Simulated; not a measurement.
# InAs: vibrations against volume

The task, for InAs: derive Grüneisen parameters.

Method: DFT PBEsol, scalar-relativistic, plane waves, PAW.

3 further runs of the same task are left out: 3 set aside as unsound or not needed.

**1. The system as given**

It takes space group P6_3mc (No. 186, hexagonal). Conventional cell: a = 4.295 Å, b = 4.295 Å, c = 7.056 Å, α = 90.00°, β = 90.00°, γ = 120.00°. In (site symmetry 3m) is surrounded by 4 As at 2.63 to 2.64 Å. Around As (site symmetry 3m) lie 4 In at 2.63 to 2.64 Å.

Structure file:

```cif
data_structure
_symmetry_space_group_name_H-M 'P 1'
_symmetry_Int_Tables_number 1
_cell_length_a 4.2953
_cell_length_b 4.2953
_cell_length_c 7.0561
_cell_angle_alpha 90.000
_cell_angle_beta 90.000
_cell_angle_gamma 120.000
_cell_volume 112.74
loop_
_atom_site_label
_atom_site_type_symbol
_atom_site_fract_x
_atom_site_fract_y
_atom_site_fract_z
_atom_site_occupancy
In1 In 0.66667 0.33333 0.50049 1
In2 In 0.33333 0.66667 0.00049 1
As1 As 0.66667 0.33333 0.87501 1
As2 As 0.33333 0.66667 0.37501 1
```

It goes back to an entry of the Materials Project, which need not be the stable form.

This cell was relaxed beforehand with the same method: volume 28.19 Å³/atom, gap on the mesh none (metal).

**2. The cell at 0.98 of its volume**

input.yaml reads:

```yaml
crystal:
  lattice:
    - [4.2664720731, 0.0, 0.0]
    - [-2.1332360366, 3.6948731999, 0.0]
    - [0.0, 0.0, 7.0087282171]
  atoms:
    - { symbol: In, position: [0.6666666667, 0.3333333333, 0.5004944184] }
    - { symbol: In, position: [0.3333333333, 0.6666666667, 0.0004944184] }
    - { symbol: As, position: [0.6666666667, 0.3333333333, 0.8750055816] }
    - { symbol: As, position: [0.3333333333, 0.6666666667, 0.3750055816] }
basis:
  ecutwfc: 420
kpoints:
  mp_grid: { grid: [12, 12, 6] }
hamiltonian:
  xc: pbesol
scf:
  occupations: { method: fermi_dirac, width: 0.15 }
output:
  forces: true
  stress: true
  eigenvalues: true
relax:
  adjacent_minimum: "off"
  f_tol: 0.001
  max_steps: 60
  cell: { stress_tol: 0.01, fix: [volume] }
```

Started as:

```
$ dft run input.yaml --threads 4 --pin off --max-ram 10240MiB --backend cpu --events-out ev --progress --plain --runs-dir out
```

Standard output, shortened:

```text
Warning: RAYON_NUM_THREADS=4 ignored (pool sized by the plan → 4); use --threads N
band count auto-derived: 35 (N_el = 56.0; filled up to band 28; 34 by the electrons, moments and atoms)
[...]
Pseudopotentials: kind: paw
Pseudopotential: In, paw, valence charge 13, recommended cutoff 420 eV (normal), In.paw
Pseudopotential: As, paw, valence charge 15, recommended cutoff 420 eV (normal), As.paw
Functional definition: PBEsol
[...]
Crystal: 4 atoms, lattice volume = 110.486 Å³
Basis set: ecut = 420 eV, 2177 PW (Γ), exchange–correlation on 60×60×96 points (8 copies of the dense FFT grid, shifted against one another)
Bands: 35, of which v1, the nominal top of the filled ones, is band 28 counted from 1 (27 counted from 0)
Symmetry: 12 space group operations
Space group: P63mc (ITA 186), of the structure as read, at distance tolerance 4.8e-5 Å
k-points: 76 of 864 (time reversal used)
[...]
SCF iter   1: F=—  HF=-20677.632144 eV  |F-HF|=—  |Δ(HF+E_count)|=         —  Δρ=4.33e-3  dr2=3.24e-2  ethr=1.77e-3  ⟨swp⟩=6.3  Hψ=11183  notcnv=0
[...]
relax step   1: F+E_penalty+E_count = -20677.61948584 eV  Δ(F+E_penalty+E_count) = +0.000e0 eV  max|allowed force component| = 5.997e-3 eV/Å  Δτ_max = 0.0000 Å  P = +1.172 GPa  Ω = 110.486 Å³  fix = [volume]  reactions: volume +1.172 GPa  (7 SCF iters, dr2 threshold 1.00e-7 eV, accepted)
[...]
SCF converged after 5 iterations
Free energy (F): -20677.619492 eV
[...]
E sigma→0 (E₀):  -20677.616659 eV
Entropy (-TS):   -0.005667 eV (-1.417 meV/atom)
Fermi energy:    8.126230 eV
[...]
--- Forces (eV/Å), atoms counted from 1 ---
  atom   1  In     0.00000000     0.00000000     0.00002305
  atom   2  In    -0.00000000    -0.00000000     0.00002305
  atom   3  As     0.00000000     0.00000000    -0.00002295
  atom   4  As    -0.00000000    -0.00000000    -0.00002295
[...]
--- Stress (GPa, compression-positive) ---
        1.171370       0.000000       0.000000
        0.000000       1.171370       0.000000
        0.000000       0.000000       1.170876
  P = ⅓ Tr σ = 1.1712 GPa (11.712 kbar)
--- Band table (eV; the first three rows and the last of 76) ---
[...]
--- Relaxed structure (3 steps of the walk, 3 accepted, 1 SCFs on fresh bases) ---
  F+E_penalty+E_count = -20677.61949236 eV   max|allowed force component| = 2.300e-5 eV/Å   (the final SCF, on the basis selected at the relaxed cell)
  cell:  # Å, volume = 110.4861 Å³
    - [4.265698181792997, 2.8862394357821702e-11, 1.432246451394488e-20]
    - [-2.132849090921494, 3.694202990295395, -7.161232257055475e-21]
    - [2.352816553269183e-20, 1.6878288274333377e-33, 7.0112715222575]
  atoms:
    - { symbol: In, position: [0.6666666666666666, 0.3333333333333333, 0.5005987053130131] }
    - { symbol: In, position: [0.33333333333333337, 0.6666666666666667, 0.0005987053130129733] }
    - { symbol: As, position: [0.6666666666666666, 0.3333333333333333, 0.8749012946869872] }
    - { symbol: As, position: [0.33333333333333337, 0.6666666666666667, 0.374901294686987] }
```

Run time: 15 s. Hardware: 4 threads of Intel Xeon 6975P-C (Granite Rapids), shared host; peak memory 0.66 GiB.

The steps of the relaxation:

```
step  energy from step 1 (eV/cell)  largest force component (eV/Å)  pressure (GPa)  volume (Å³)
   1                        0.0000                          0.0060            1.17       110.49
   2                        0.0000                          0.0029            1.17       110.49
   3                        0.0000                          0.0000            1.17       110.49
   4                        0.0000                          0.0000            1.17       110.49
```

Step 1 is the start. Step 4 repeats the geometry before it on a plane-wave basis chosen anew for that cell, so its energy need not be comparable with the rows above.

|  | before | after | change |
| --- | --- | --- | --- |
| a (Å) | 4.266 | 4.266 | 0.0 % |
| b (Å) | 4.266 | 4.266 | 0.0 % |
| c (Å) | 7.009 | 7.011 | 0.0 % |
| volume (Å³/atom) | 27.62 | 27.62 | 0.0 % |
| shortest distance (Å) | 2.616 | 2.616 | 0.0 % |
| space group (0.01 Å) | P6_3mc | P6_3mc | same |

Forces and stress were held to the start's 12 operations: a distortion of lower symmetry was not tested.

**3. Phonons at Γ at 0.98 V**

input.yaml reads:

```yaml
crystal:
  lattice:
    - [4.2656981818, 0.0, 0.0]
    - [-2.1328490909, 3.6942029903, 0.0]
    - [0.0, 0.0, 7.0112715223]
  atoms:
    - { symbol: In, position: [0.6666666667, 0.3333333333, 0.5005987053] }
    - { symbol: In, position: [0.3333333333, 0.6666666667, 0.0005987053] }
    - { symbol: As, position: [0.6666666667, 0.3333333333, 0.8749012947] }
    - { symbol: As, position: [0.3333333333, 0.6666666667, 0.3749012947] }
basis:
  ecutwfc: 420
kpoints:
  mp_grid: { grid: [12, 12, 6] }
hamiltonian:
  xc: pbesol
scf:
  occupations: { method: fermi_dirac, width: 0.15 }
output:
  eigenvalues: true
phonons:
  method: dfpt
  eigenvectors: true
```

Started as:

```
$ dft run input.yaml --threads 4 --pin off --max-ram 10240MiB --backend cpu --events-out ev --progress --plain --runs-dir out
```

Standard output, shortened:

```text
Warning: RAYON_NUM_THREADS=4 ignored (pool sized by the plan → 4); use --threads N
band count auto-derived: 35 (N_el = 56.0; filled up to band 28; 34 by the electrons, moments and atoms)
[...]
[... 4 set-up lines as earlier in the session ...]
[...]
Crystal: 4 atoms, lattice volume = 110.486 Å³
Basis set: ecut = 420 eV, 2153 PW (Γ), exchange–correlation on 60×60×96 points (8 copies of the dense FFT grid, shifted against one another)
Bands: 35, of which v1, the nominal top of the filled ones, is band 28 counted from 1 (27 counted from 0)
[... 1 set-up line as earlier in the session ...]
k-points: 242 of 864 (irreducible under 2 space group operations, time reversal used)
[...]
SCF converged after 10 iterations
Free energy (F): -20677.619492 eV
[...]
E sigma→0 (E₀):  -20677.616659 eV
Entropy (-TS):   -0.005667 eV (-1.417 meV/atom)
Fermi energy:    8.126231 eV
[...]
--- Band table (eV; the first three rows and the last of 242) ---
[...]
--- Phonons (Γ-DFPT): 4 representative perturbations + reference, on 242 of 864 k-points (Σ response iterations 12) ---
  k mesh reduced under 2 symmetry operations, with k and −k counted as one. Each operation leaves every solved perturbation unchanged. A smaller set is not used because it would not reduce the number of displacements times k-points to solve
  ASR residual: 3.240e-5 → 0.000e0 eV/Å²; symmetrization residual: 2.368e-5 eV/Å²
  ASR residual per site (eV/Å²): 2.62e-5 2.62e-5 3.24e-5 3.24e-5
  Γ frequencies (cm⁻¹): 0.00 0.00 0.00 36.25 36.25 148.78 207.84 212.56 212.56 213.61 216.79 216.79
  non-analytic LO–TO correction: not included (Born effective charges unavailable; polar crystals: no LO–TO splitting at Γ)
```

Run time: 91 s. Hardware: 4 threads of Intel Xeon 6975P-C (Granite Rapids), shared host; peak memory 3.1 GiB.

Optical levels at the zone centre, without the three acoustic modes (i: imaginary):

```csv
cm⁻¹,meV,modes
36,4.5,2
149,18.4,1
208,25.8,1
213,26.4,2
214,26.5,1
217,26.9,2
```

**4. The cell at 1.02 of its volume**

input.yaml reads:

```yaml
crystal:
  lattice:
    - [4.323746989, 0.0, 0.0]
    - [-2.1618734945, 3.7444747321, 0.0]
    - [0.0, 0.0, 7.1028163331]
  atoms:
    - { symbol: In, position: [0.6666666667, 0.3333333333, 0.5004944184] }
    - { symbol: In, position: [0.3333333333, 0.6666666667, 0.0004944184] }
    - { symbol: As, position: [0.6666666667, 0.3333333333, 0.8750055816] }
    - { symbol: As, position: [0.3333333333, 0.6666666667, 0.3750055816] }
basis:
  ecutwfc: 420
kpoints:
  mp_grid: { grid: [12, 12, 6] }
hamiltonian:
  xc: pbesol
scf:
  occupations: { method: fermi_dirac, width: 0.15 }
output:
  forces: true
  stress: true
  eigenvalues: true
relax:
  adjacent_minimum: "off"
  f_tol: 0.001
  max_steps: 60
  cell: { stress_tol: 0.01, fix: [volume] }
```

Started as:

```
$ dft run input.yaml --threads 4 --pin off --max-ram 10240MiB --backend cpu --events-out ev --progress --plain --runs-dir out
```

Standard output, shortened:

```text
Warning: RAYON_NUM_THREADS=4 ignored (pool sized by the plan → 4); use --threads N
band count auto-derived: 35 (N_el = 56.0; filled up to band 28; 34 by the electrons, moments and atoms)
[...]
[... 4 set-up lines as earlier in the session ...]
[...]
Crystal: 4 atoms, lattice volume = 114.996 Å³
Basis set: ecut = 420 eV, 2249 PW (Γ), exchange–correlation on 60×60×96 points (8 copies of the dense FFT grid, shifted against one another)
Bands: 35, of which v1, the nominal top of the filled ones, is band 28 counted from 1 (27 counted from 0)
[... 1 set-up line as earlier in the session ...]
Space group: P63mc (ITA 186), of the structure as read, at distance tolerance 4.9e-5 Å
k-points: 76 of 864 (time reversal used)
[...]
       -1.046297       0.000000       0.000000
        0.000000      -1.046297       0.000000
        0.000000       0.000000      -1.046498
  P = ⅓ Tr σ = -1.0464 GPa (-10.464 kbar)
--- Band table (eV; the first three rows and the last of 76) ---
[...]
--- Relaxed structure (3 steps of the walk, 3 accepted, 1 SCFs on fresh bases) ---
  F+E_penalty+E_count = -20677.62005379 eV   max|allowed force component| = 2.293e-6 eV/Å   (the final SCF, on the basis selected at the relaxed cell)
  cell:  # Å, volume = 114.9957 Å³
    - [4.324084607967207, -6.2467171317205425e-21, 6.24671713172625e-21]
    - [-2.1620423039836036, 3.7447671186128773, -3.1233585658651026e-21]
    - [1.0261767070050545e-20, -3.7507307276298085e-33, 7.101707219034571]
  atoms:
    - { symbol: In, position: [0.6666666666666666, 0.33333333333333326, 0.5004367638757736] }
    - { symbol: In, position: [0.33333333333333326, 0.6666666666666665, 0.0004367638757737922] }
    - { symbol: As, position: [0.6666666666666666, 0.33333333333333326, 0.8750632361242261] }
    - { symbol: As, position: [0.33333333333333326, 0.6666666666666665, 0.37506323612422626] }
```

Run time: 18 s. Hardware: 4 threads of Intel Xeon 6975P-C (Granite Rapids), shared host; peak memory 0.67 GiB.

Relaxation path:

| step | energy from step 1 (eV/cell) | largest force component (eV/Å) | pressure (GPa) | volume (Å³) |
| --- | --- | --- | --- | --- |
| 1 | 0.0000 | 0.0038 | -1.05 | 115.00 |
| 2 | 0.0000 | 0.0024 | -1.05 | 115.00 |
| 3 | 0.0000 | 0.0000 | -1.05 | 115.00 |
| 4 | 0.0000 | 0.0000 | -1.05 | 115.00 |

Step 1 is the start. Step 4 repeats the geometry before it on a plane-wave basis chosen anew for that cell, so its energy need not be comparable with the rows above.

|  | before | after | change |
| --- | --- | --- | --- |
| a (Å) | 4.324 | 4.324 | 0.0 % |
| b (Å) | 4.324 | 4.324 | 0.0 % |
| c (Å) | 7.103 | 7.102 | 0.0 % |
| volume (Å³/atom) | 28.75 | 28.75 | 0.0 % |
| shortest distance (Å) | 2.651 | 2.651 | 0.0 % |
| space group (0.01 Å) | P6_3mc | P6_3mc | same |

The run keeps the 12 symmetry operations of the start, so it could not have lowered the symmetry.

**5. Phonons at Γ at 1.02 V**

input.yaml reads:

```yaml
crystal:
  lattice:
    - [4.324084608, 0.0, 0.0]
    - [-2.162042304, 3.7447671186, 0.0]
    - [0.0, 0.0, 7.101707219]
  atoms:
    - { symbol: In, position: [0.6666666667, 0.3333333333, 0.5004367639] }
    - { symbol: In, position: [0.3333333333, 0.6666666667, 0.0004367639] }
    - { symbol: As, position: [0.6666666667, 0.3333333333, 0.8750632361] }
    - { symbol: As, position: [0.3333333333, 0.6666666667, 0.3750632361] }
basis:
  ecutwfc: 420
kpoints:
  mp_grid: { grid: [12, 12, 6] }
hamiltonian:
  xc: pbesol
scf:
  occupations: { method: fermi_dirac, width: 0.15 }
output:
  eigenvalues: true
phonons:
  method: dfpt
  eigenvectors: true
```

Started as:

```
$ dft run input.yaml --threads 4 --pin off --max-ram 10240MiB --backend cpu --events-out ev --progress --plain --runs-dir out
```

Standard output, shortened:

```text
Warning: RAYON_NUM_THREADS=4 ignored (pool sized by the plan → 4); use --threads N
band count auto-derived: 35 (N_el = 56.0; filled up to band 28; 34 by the electrons, moments and atoms)
[...]
[... 4 set-up lines as earlier in the session ...]
[...]
Crystal: 4 atoms, lattice volume = 114.996 Å³
Basis set: ecut = 420 eV, 2249 PW (Γ), exchange–correlation on 60×60×96 points (8 copies of the dense FFT grid, shifted against one another)
Bands: 35, of which v1, the nominal top of the filled ones, is band 28 counted from 1 (27 counted from 0)
[... 1 set-up line as earlier in the session ...]
k-points: 242 of 864 (irreducible under 2 space group operations, time reversal used)
[...]
SCF converged after 10 iterations
Free energy (F): -20677.620054 eV
[...]
E sigma→0 (E₀):  -20677.616453 eV
Entropy (-TS):   -0.007201 eV (-1.800 meV/atom)
Fermi energy:    7.578710 eV
[...]
--- Band table (eV; the first three rows and the last of 242) ---
[...]
--- Phonons (Γ-DFPT): 4 representative perturbations + reference, on 242 of 864 k-points (Σ response iterations 12) ---
  k mesh reduced under 2 symmetry operations, with k and −k counted as one. Each operation leaves every solved perturbation unchanged. A smaller set is not used because it would not reduce the number of displacements times k-points to solve
  ASR residual: 5.215e-5 → 0.000e0 eV/Å²; symmetrization residual: 3.953e-5 eV/Å²
  ASR residual per site (eV/Å²): 2.31e-5 2.31e-5 5.22e-5 5.22e-5
  Γ frequencies (cm⁻¹): 0.00 0.00 0.00 40.02 40.02 144.13 195.05 200.02 200.02 202.02 205.81 205.81
  non-analytic LO–TO correction: not included (Born effective charges unavailable; polar crystals: no LO–TO splitting at Γ)
```

Run time: 95 s. Hardware: 4 threads of Intel Xeon 6975P-C (Granite Rapids), shared host; peak memory 3.2 GiB.

Optical levels at the zone centre, without the three acoustic modes (i: imaginary):

```csv
cm⁻¹,modes
40,2
144,1
195,1
200,2
202,1
206,2
```

**6. How the modes move with volume**

γ = −d ln ν / d ln V from the cells at 0.98 and 1.02 of the volume, modes matched by rank (crossings can mismatch them); frequencies in cm⁻¹:

```csv
0.98 V,V,1.02 V,γ
36,38,40,-2.47
149,146,144,0.79
208,201,195,1.59
213,206,200,1.52
214,208,202,1.39
217,211,206,1.30
```

The strained cells stand under 1.17 and -1.05 GPa, so B = −dP/d ln V ≈ 55 GPa.

**7. Results**

| quantity | value |
| --- | --- |
| optical modes at Γ at 0.98 V | 36 to 217 cm⁻¹ |
| optical modes at Γ at 1.02 V | 40 to 206 cm⁻¹ |
| bulk modulus from the two pressures | 55 GPa |
| mode Grüneisen parameters | -2.47 to 1.59, mean 0.50 |

**Reading.** 2 of 9 modes soften on compression (γ down to -2.47); such modes work against thermal expansion. For a metal these values are sensitive to the k mesh.

Real InAs has a narrow gap, which semilocal functionals close or nearly close; near the undistorted cell a metallic reading is the functional's, not the solid's.
